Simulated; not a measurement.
# Ti4H3: further runs on a relaxed guess, part 2 of 2

The task, for Ti4H3: see whether it has a gap, which orbitals make up the states near it and how charge is shared, tighten the relaxation, test it by its phonons and get its elastic tensor.

DFT PBE, scalar-relativistic, plane waves, PAW.

## Step 5: Zone-centre modes

input.yaml reads:

```yaml
crystal:
  lattice:
    - [4.1819156255, 0.0, 0.0]
    - [0.0, 4.1819156255, 0.0]
    - [0.0, 0.0, 4.1819156255]
  atoms:
    - { symbol: Ti, position: [0.0, 0.5, 0.5] }
    - { symbol: Ti, position: [0.5, 0.0, 0.5] }
    - { symbol: Ti, position: [0.5, 0.5, 0.0] }
    - { symbol: Ti, position: [0.0, 0.0, 0.0] }
    - { symbol: H, position: [0.5, 0.0, 0.0] }
    - { symbol: H, position: [0.0, 0.5, 0.0] }
    - { symbol: H, position: [0.0, 0.0, 0.5] }
basis:
  ecutwfc: 420
kpoints:
  mp_grid: { grid: [10, 10, 10] }
hamiltonian:
  xc: pbe
scf:
  occupations: { method: fermi_dirac, width: 0.15 }
output:
  eigenvalues: true
phonons:
  method: dfpt
  eigenvectors: true
```

Launch:

```console
> dft run input.yaml --threads 1 --pin off --max-ram 2560MiB --backend cpu --events-out ev --progress --plain --runs-dir out
```

What it wrote:

```text
Warning: RAYON_NUM_THREADS=1 ignored (pool sized by the plan → 1); use --threads N
band count auto-derived: 34 (N_el = 51.0; filled up to band 26; 33 by the electrons, moments and atoms)
zone centre: on kpoints.mp_grid the ground state, and the responses unless they are solved on pairs of k-points, stand on 216 of the mesh's 1000 k-points, reduced under 8 symmetry operations, with k and −k counted as one. Each operation leaves every solved displacement unchanged or reverses it
Engine: dft, x86_64-unknown-linux-gnu
Pseudopotentials: kind: paw
Pseudopotential: Ti, paw, valence charge 12, recommended cutoff 420 eV (normal), Ti.paw
Pseudopotential: H, paw, valence charge 1, recommended cutoff 420 eV (normal), H.paw
Functional definition: PBE
  parameter kappa = 0.804
  parameter beta = 0.06672455060314922
  exchange = pbe_x(kappa = kappa, mu = beta*pi^2/3)
  correlation = pbe_c(beta = beta)
Crystal: 7 atoms, lattice volume = 73.135 Å³
Basis set: ecut = 420 eV, 1365 PW (Γ), exchange–correlation on 60×60×60 points (8 copies of the dense FFT grid, shifted against one another)
Bands: 34, of which v1, the nominal top of the filled ones, is band 26 counted from 1 (25 counted from 0)
Symmetry: 48 space group operations
k-points: 216 of 1000 (irreducible under 8 space group operations)
Non-local potential: Ti, projectors of the file, l = 0: 3, l = 1: 2, l = 2: 3, l = 3: 1
Non-local potential: H, projectors of the file, l = 0: 2, l = 1: 1
PAW form: soft (Blöchl's): semilocal exchange-correlation on the pseudo side does not see the compensation charge
PAW one-centre angular grid: Ti, 590 points (default); XC on 64 Gauss nodes
PAW one-centre angular grid: H, 110 points (default); XC on 64 Gauss nodes
Initial density: superposition of atomic densities (neutral atoms: chi_scale 0, normalization atom), corrected by the library's trained network
Initial wavefunctions: pseudopotential atomic-orbital guess
Functional: x = pbe(κ = 0.804, μ = 0.2195149727645171), c = pbe(β = 0.06672455060314922)
SCF iter   1: F=—  HF=-10048.387896 eV  |F-HF|=—  |Δ(HF+E_count)|=         —  Δρ=7.44e-3  dr2=7.09e-2  ethr=1.77e-3  ⟨swp⟩=4.0  Hψ=26785  notcnv=0
preconditioner: auto → Kerker (q_TF=auto, 2.569 Å⁻¹)  [metal: Δε(μ)=0.006 eV  Ē_g=4.249 eV  σ=0.150 eV  W_gap=0.01  n_scr=18 (ndim 8)  ℏωp=18.9 eV  f_vac=0.000  D(μ)=7.56/eV (n_scr^D=92)]
SCF iter   2: F=—  HF=-10048.385083 eV  |F-HF|=—  |Δ(HF+E_count)|=   2.81e-3  Δρ=3.42e-3  dr2=1.29e-2  ethr=1.39e-4  ⟨swp⟩=1.0  Hψ=9075  notcnv=0
SCF iter   3: F=—  HF=-10048.384993 eV  |F-HF|=—  |Δ(HF+E_count)|=   8.99e-5  Δρ=6.88e-4  dr2=2.11e-4  ethr=2.52e-5  ⟨swp⟩=2.0  Hψ=8055  notcnv=0
SCF iter   4: F=—  HF=-10048.385011 eV  |F-HF|=—  |Δ(HF+E_count)|=   1.82e-5  Δρ=1.16e-4  dr2=7.07e-6  ethr=4.14e-7  ⟨swp⟩=2.0  Hψ=8040  notcnv=0
SCF iter   5: F=—  HF=-10048.385013 eV  |F-HF|=—  |Δ(HF+E_count)|=   1.46e-6  Δρ=3.24e-5  dr2=5.13e-7  ethr=1.39e-8  ⟨swp⟩=2.9  Hψ=16005  notcnv=0
SCF iter   6: F=—  HF=-10048.385011 eV  |F-HF|=—  |Δ(HF+E_count)|=   1.24e-6  Δρ=9.00e-6  dr2=3.41e-8  ethr=1.01e-9  ⟨swp⟩=2.0  Hψ=12343  notcnv=0
SCF iter   7: F=—  HF=-10048.385011 eV  |F-HF|=—  |Δ(HF+E_count)|=   4.83e-9  Δρ=1.53e-6  dr2=3.33e-9  ethr=6.70e-11  ⟨swp⟩=2.1  Hψ=10051  notcnv=0
SCF iter   8: F=—  HF=-10048.385011 eV  |F-HF|=—  |Δ(HF+E_count)|=  9.82e-11  Δρ=3.42e-7  dr2=1.13e-10  ethr=6.53e-12  ⟨swp⟩=1.3  Hψ=7507  notcnv=0
SCF iter   9: F=-10048.385011 eV  HF=-10048.385011 eV  |F-HF|=5.46e-12  |Δ(HF+E_count)|=  2.00e-11  Δρ=8.89e-8  dr2=7.71e-12  ethr=1.00e-12  ⟨swp⟩=5.1  Hψ=27942  notcnv=0
SCF 1 converged in 9 iterations: F = -10048.385011 eV  dr2 = 7.71e-12
DFPT response loops at Γ: preconditioner auto → Kerker (q_TF=auto, 2.569 Å⁻¹) (partly filled bands, converged f_vac=0.000); β = 1.00, the filter's whole step (`scf.mixing.beta` (0.50) is not read by the response loops under this deck's `scf.mixing.preconditioner`; to damp them name `kerker` or `kerker_dos`, under which they read `scf.mixing.beta`, and type it under 1.00, their step now; both keys bind the ground state too); Broyden in place of MSR1
SCF converged after 9 iterations
Free energy (F): -10048.385011 eV
Harris-Foulkes:  -10048.385011 eV  (|F-HF|=5.46e-12)
Internal energy: -10047.838323 eV  (E = F + TS)
E sigma→0 (E₀):  -10048.111667 eV
Entropy (-TS):   -0.546689 eV (-78.098 meV/atom)
Fermi energy:    13.404087 eV
--- Per-component energies (eV) ---
  E_band       = -614.633140
  E_kinetic    = 1135.995112
  E_local      = -3237.803428  (includes V_loc(G=0)·N_el)
  E_nonlocal   = 37.321024
  E_hartree    = 1331.555161
  E_xc         = -419.638507
  E_vxc        = -526.559591  (∫ρ·V_xc dr)
  E_paw        = -4192.820091  (= ΣΔE_a)
  E_vpaw       = -686.692947  (= ΣTr[D̂ρ^β])
  E_aug_tail   = -0.003625  (compensation charges beyond the density's cutoff)
  E_ewald      = -4702.443970
  E_smearing   = -0.546689  (= −TS)
  E_closure    = -0.000000  (closes the sum)
  Σ components = -10048.385011   (vs F -10048.385011, Δ=0.00e0)
--- Band table (eV; the first three rows and the last of 216) ---
  k-point 0: bands = ["-43.3270", "-43.1927", "-43.1865", "-43.1865", "-19.8262", "-19.8262", "-19.8262", "-19.5059", "-19.5059", "-19.5059", "-19.4549", "-19.4549", "-19.4549", "-19.2636", "-19.2636", "-19.2636", "4.2002", "6.5044", "6.5044", "10.4550", "11.5840", "11.5840", "11.5840", "14.0941", "14.0941", "14.0941", "15.1886", "15.1886", "15.1886", "15.6092", "15.6092", "16.5802", "16.6908", "16.6908"]
  k-point 1: bands = ["-43.3236", "-43.1943", "-43.1882", "-43.1864", "-19.8181", "-19.8181", "-19.8145", "-19.5085", "-19.5085", "-19.5074", "-19.4565", "-19.4559", "-19.4559", "-19.2781", "-19.2686", "-19.2686", "4.2894", "6.5249", "6.5676", "10.5060", "11.6285", "11.6285", "11.6330", "14.0151", "14.1371", "14.1371", "14.8909", "14.8909", "14.9346", "15.5194", "15.6322", "16.4566", "16.5779", "16.6414"]
  k-point 2: bands = ["-43.3138", "-43.2025", "-43.1897", "-43.1863", "-19.7945", "-19.7945", "-19.7801", "-19.5237", "-19.5237", "-19.5112", "-19.4615", "-19.4511", "-19.4511", "-19.3190", "-19.2829", "-19.2829", "4.5460", "6.5610", "6.7410", "10.6408", "11.7618", "11.7618", "11.7773", "13.7933", "14.2587", "14.2587", "14.3242", "14.3242", "14.4004", "15.2467", "15.6980", "16.0610", "16.2583", "16.5150"]
  k-point 215: bands = ["-43.2301", "-43.2194", "-43.2194", "-43.2194", "-19.9131", "-19.9131", "-19.9131", "-19.7776", "-19.3706", "-19.3706", "-19.3706", "-19.3639", "-19.3639", "-19.3639", "-19.2788", "-19.2788", "8.2231", "8.2231", "8.2231", "10.2355", "10.4559", "10.4559", "10.4559", "13.6451", "13.6451", "13.6929", "13.6929", "13.6929", "13.8684", "13.9986", "13.9986", "13.9986", "16.6241", "16.6241"]
--- Phonons (Γ-DFPT): 5 representative perturbations + reference, on 216 of 1000 k-points (Σ response iterations 18) ---
  k mesh reduced under 8 symmetry operations, with k and −k counted as one. Each operation leaves every solved displacement unchanged or reverses it
  ASR residual: 2.479e-3 → 0.000e0 eV/Å²; symmetrization residual: 3.218e-7 eV/Å²
  ASR residual per site (eV/Å²): 2.35e-3 2.35e-3 2.35e-3 2.48e-3 4.17e-7 4.17e-7 4.17e-7
  Γ frequencies (cm⁻¹): 0.00 0.00 0.00 185.03 185.03 185.03 197.37 197.37 197.37 229.75 229.75 229.75 887.67 887.67 887.67 902.89 902.89 902.89 912.00 912.00 912.00
  non-analytic LO–TO correction: not included (Born effective charges unavailable; polar crystals: no LO–TO splitting at Γ)
```

It took 2.7 min on 1 thread of Intel Xeon 6975P-C (Granite Rapids), shared host.


## Step 6: Elastic constants, atoms relaxed

input.yaml: that of step 5 with these lines changed.

```diff
@@ -22,5 +22,8 @@
 output:
+  forces: true
+  stress: true
   eigenvalues: true
-phonons:
-  method: dfpt
-  eigenvectors: true
+elastic:
+  mode: relaxed_ion
+  amplitude: 0.005
+  stencil: two_point
```

Launch:

```console
> dft run input.yaml --threads 1 --pin off --max-ram 2560MiB --backend cpu --events-out ev --progress --plain --runs-dir out
```

What it wrote, cut to the lines that bear on the results:

```text
Warning: RAYON_NUM_THREADS=1 ignored (pool sized by the plan → 1); use --threads N
band count auto-derived: 37 (N_el = 51.0; filled up to band 26; 33 by the electrons, moments and atoms)
[...]
Pseudopotentials: kind: paw
Pseudopotential: Ti, paw, valence charge 12, recommended cutoff 420 eV (normal), Ti.paw
Pseudopotential: H, paw, valence charge 1, recommended cutoff 420 eV (normal), H.paw
Functional definition: PBE
[...]
Crystal: 7 atoms, lattice volume = 73.135 Å³
Basis set: ecut = 420 eV, 1365 PW (Γ), exchange–correlation on 60×60×60 points (8 copies of the dense FFT grid, shifted against one another)
Bands: 37, of which v1, the nominal top of the filled ones, is band 26 counted from 1 (25 counted from 0)
Symmetry: 48 space group operations
Space group: Pm-3m (ITA 221), of the structure as read, at distance tolerance 4.2e-5 Å
k-points: 56 of 1000
[...]
  moduli (Voigt/Reuss/Hill, GPa): K = 129.72/129.72/129.72   G = 44.67/-3.37/20.65   E = 58.83   ν = 0.424
  mechanically stable: NO (min eigenvalue of sym C = -2.62 GPa)
  strain η (Voigt 11):  stress-route row diagonal C_11 = 127.97 GPa, energy-path curvature d²(F+E_count+ΔE)/dδ²/Ω₀ = 127.98 GPa
         δ    σ_11 (GPa)             F (eV)   n_scf  n_hpsi   n_pw
    -5.000e-3      -0.6446      -10048.3842855       9   80189   1440   relax 0 steps, max|allowed force component| 2.88e-28 eV/Å
     5.000e-3       0.6351      -10048.3842803       8   75413   1472   relax 0 steps, max|allowed force component| 3.12e-28 eV/Å
  strain η (Voigt 23):  stress-route row diagonal C_44 = 75.32 GPa, energy-path curvature d²(F+E_count+ΔE)/dδ²/Ω₀ = 75.32 GPa
         δ    σ_23 (GPa)             F (eV)   n_scf  n_hpsi   n_pw
    -5.000e-3      -0.3766      -10048.3845765       8  110109   1452   relax 0 steps, max|allowed force component| 2.41e-28 eV/Å
     5.000e-3       0.3766      -10048.3845765       7   97600   1452   relax 0 steps, max|allowed force component| 2.73e-28 eV/Å
```

Wall time 47 s (1 thread of Intel Xeon 6975P-C (Granite Rapids), shared host); peak memory 0.69 GiB.

## Step 7: Summary of results

What follows sums up all 2 parts.

```
                   quantity                         value
                        gap                  none (metal)
  states at the Fermi level          9.09 per eV per cell
              Bader charges  Ti +0.52 to +0.69, H -0.75 e
C11, C12, C44 (relaxed-ion)              128, 131, 75 GPa
```

**Reading.** It comes out metallic. Of the projected weight within 0.25 eV of the Fermi level, the largest part is Ti 3d (92 %). Charge transfer between the atoms is moderate (Bader charges up to 0.7 e). Stability against strain is too close to call: the least eigenvalue, -2.6 GPa, is small, and the k mesh of this metal was not tested. For a metal these values are sensitive to the k mesh.
